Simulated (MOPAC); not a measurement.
# C2H2ClSi− (SMILES C#C[SiH-]Cl) at PM7-TS (COSMO methanol)

Aim: the vertical ionisation energy of C2H2ClSi− at PM7-TS (COSMO methanol), from 2 runs. 

Program for the calculation: MOPAC 23.2.5.

5 further runs of the same task are left out: 1 that didn't finish, 4 set aside as unsound or not needed.

### Step 1. The molecule

C2H2ClSi−: 6 atoms, total charge -1, spin state singlet. SMILES: `C#C[SiH-]Cl`. Geometry: relaxed at GFN2-xTB.

Bond lengths: C1–C2 1.207 Å, C2–Si3 1.864 Å, Si3–Cl4 2.314 Å, C1–H5 1.058 Å, Si3–H6 1.496 Å. Angles: C1–C2–Si3 165.5°, C2–Si3–Cl4 98.2°, C2–C1–H5 176.1°, C2–Si3–H6 98.2°, Cl4–Si3–H6 94.0°.

### Step 2. The energy at PM7-TS (COSMO methanol)

The input, run.mop:

```
PM7-TS PRECISE 1SCF EPS=32.6 CHARGE=-1 AUX(PRECISION=6) T=10M THREADS=1
C2H2ClSi, PM7-TS
C#C[SiH-]Cl
C      0.758700     0.541450    -1.456510
C      0.250300     0.345680    -0.379210
Si    -0.094570     0.107390     1.437140
Cl    -0.513450    -2.167770     1.399230
H      1.141620     0.692060    -2.430770
H     -1.542600     0.481190     1.430120
```

Launch:

```
$ mopac run.mop
```

run.out:

```text
MOPAC v23.2.5
PM7-TS CALCULATION RESULTS

 *  PM7-TS     - Calculate barrier height using PM7-TS
 *
 *
 *
 *                 CHARGE ON SYSTEM = -1
 *
 *
 *
 *  EPS=32.6   - USE COSMO IMPLICIT SOLVATION MODEL
 *  PRECISE    - TIGHTER CRITERIA TO BE USED
 *  1SCF       - DO 1 SCF AND THEN STOP
 *  THREADS=1  - MULTI-THREADING NOT USED
 *  AUX        - OUTPUT AUXILIARY INFORMATION
PM7-TS PRECISE 1SCF EPS=32.6 CHARGE=-1 AUX(PRECISION=6) T=10M THREADS=1
 C2H2ClSi, PM7-TS
 C#C[SiH-]Cl
   ATOM   CHEMICAL          X               Y               Z
  NUMBER   SYMBOL      (ANGSTROMS)     (ANGSTROMS)     (ANGSTROMS)

     1       C          0.75870000  *   0.54145000  *  -1.45651000  *
     2       C          0.25030000  *   0.34568000  *  -0.37921000  *
     3      Si         -0.09457000  *   0.10739000  *   1.43714000  *
     4      Cl         -0.51345000  *  -2.16777000  *   1.39923000  *
     5       H          1.14162000  *   0.69206000  *  -2.43077000  *
     6       H         -1.54260000  *   0.48119000  *   1.43012000  *

          CARTESIAN COORDINATES

    NO.       ATOM           X           Y           Z

     1         C          0.7587      0.5414     -1.4565
     2         C          0.2503      0.3457     -0.3792
     3        Si         -0.0946      0.1074      1.4371
     4        Cl         -0.5134     -2.1678      1.3992
     5         H          1.1416      0.6921     -2.4308
     6         H         -1.5426      0.4812      1.4301

           Empirical Formula: C2 H2 Si Cl  =     6 atoms

      MOLECULAR POINT GROUP   :   C1

      RHF CALCULATION, NO. OF DOUBLY OCCUPIED LEVELS = 11

 -------------------------------------------------------------------------------
 PM7-TS PRECISE 1SCF EPS=32.6 CHARGE=-1 AUX(PRECISION=6) T=10M THREADS=1
 C2H2ClSi, PM7-TS
 C#C[SiH-]Cl

     1SCF WAS SPECIFIED, SO BFGS WAS NOT USED
     SCF FIELD WAS ACHIEVED

                              PM7-TS CALCULATION

          FINAL HEAT OF FORMATION =        -61.72838 KCAL/MOL =    -258.27154 KJ/MOL

 *                    *
 * JOB ENDED NORMALLY *
 *                    *

 TOTAL JOB TIME:             0.04 SECONDS

 == MOPAC DONE ==
```

It took 0.06 s on 1 thread of Arm Neoverse N1, shared host.

### Step 3. Doublet neutral C2H2ClSi, same level

The input, input.mop:

```
PM7-TS PRECISE 1SCF UHF EPS=32.6 DOUBLET THREADS=1 AUX(PRECISION=6)
C2H2ClSi, PM7-TS

C      0.758700     0.541450    -1.456510
C      0.250300     0.345680    -0.379210
Si    -0.094570     0.107390     1.437140
Cl    -0.513450    -2.167770     1.399230
H      1.141620     0.692060    -2.430770
H     -1.542600     0.481190     1.430120
```

Launch:

```
$ mopac input.mop
```

input.out:

```text
MOPAC v23.2.5
PM7-TS CALCULATION RESULTS

 *  PM7-TS     - Calculate barrier height using PM7-TS
 *  DOUBLET    - SPIN STATE DEFINED AS A DOUBLET
 *  UHF        - UNRESTRICTED HARTREE-FOCK CALCULATION
 *  EPS=32.6   - USE COSMO IMPLICIT SOLVATION MODEL
 *  PRECISE    - TIGHTER CRITERIA TO BE USED
 *  1SCF       - DO 1 SCF AND THEN STOP
 *  THREADS=1  - MULTI-THREADING NOT USED
 *  AUX        - OUTPUT AUXILIARY INFORMATION
PM7-TS PRECISE 1SCF UHF EPS=32.6 DOUBLET THREADS=1 AUX(PRECISION=6)
 C2H2ClSi, PM7-TS

   ATOM   CHEMICAL          X               Y               Z
  NUMBER   SYMBOL      (ANGSTROMS)     (ANGSTROMS)     (ANGSTROMS)

     1       C          0.75870000  *   0.54145000  *  -1.45651000  *
     2       C          0.25030000  *   0.34568000  *  -0.37921000  *
     3      Si         -0.09457000  *   0.10739000  *   1.43714000  *
     4      Cl         -0.51345000  *  -2.16777000  *   1.39923000  *
     5       H          1.14162000  *   0.69206000  *  -2.43077000  *
     6       H         -1.54260000  *   0.48119000  *   1.43012000  *

          CARTESIAN COORDINATES

    NO.       ATOM           X           Y           Z

     1         C          0.7587      0.5414     -1.4565
     2         C          0.2503      0.3457     -0.3792
     3        Si         -0.0946      0.1074      1.4371
     4        Cl         -0.5134     -2.1678      1.3992
     5         H          1.1416      0.6921     -2.4308
     6         H         -1.5426      0.4812      1.4301

           Empirical Formula: C2 H2 Si Cl  =     6 atoms

      MOLECULAR POINT GROUP   :   C1

 DOUBLET STATE CALCULATION

          UHF CALCULATION, NO. OF ALPHA ELECTRONS =   11
                           NO. OF BETA  ELECTRONS =   10

 -------------------------------------------------------------------------------
 PM7-TS PRECISE 1SCF UHF EPS=32.6 DOUBLET THREADS=1 AUX(PRECISION=6)
 C2H2ClSi, PM7-TS

     1SCF WAS SPECIFIED, SO BFGS WAS NOT USED
     SCF FIELD WAS ACHIEVED

                              PM7-TS CALCULATION

          FINAL HEAT OF FORMATION =         60.77989 KCAL/MOL =     254.30306 KJ/MOL

 *                    *
 * JOB ENDED NORMALLY *
 *                    *

 TOTAL JOB TIME:             0.05 SECONDS

 == MOPAC DONE ==
```

Run time: 0.06 s. Hardware: 1 thread of Arm Neoverse N1, shared host.

### Step 4. Summary of results

Level: PM7-TS (COSMO methanol).

```
                                           quantity           value
               singlet C2H2ClSi−: heat of formation  -61.7 kcal/mol
        doublet neutral C2H2ClSi: heat of formation   60.8 kcal/mol
vertical detachment energy (to the doublet neutral)        5.312 eV
```

In words: Removing an electron at fixed nuclei costs 5.31 eV (123 kcal/mol). The continuum is in equilibrium with both charges, so this lies below a true vertical value in solution, where the slow polarisation stays frozen.
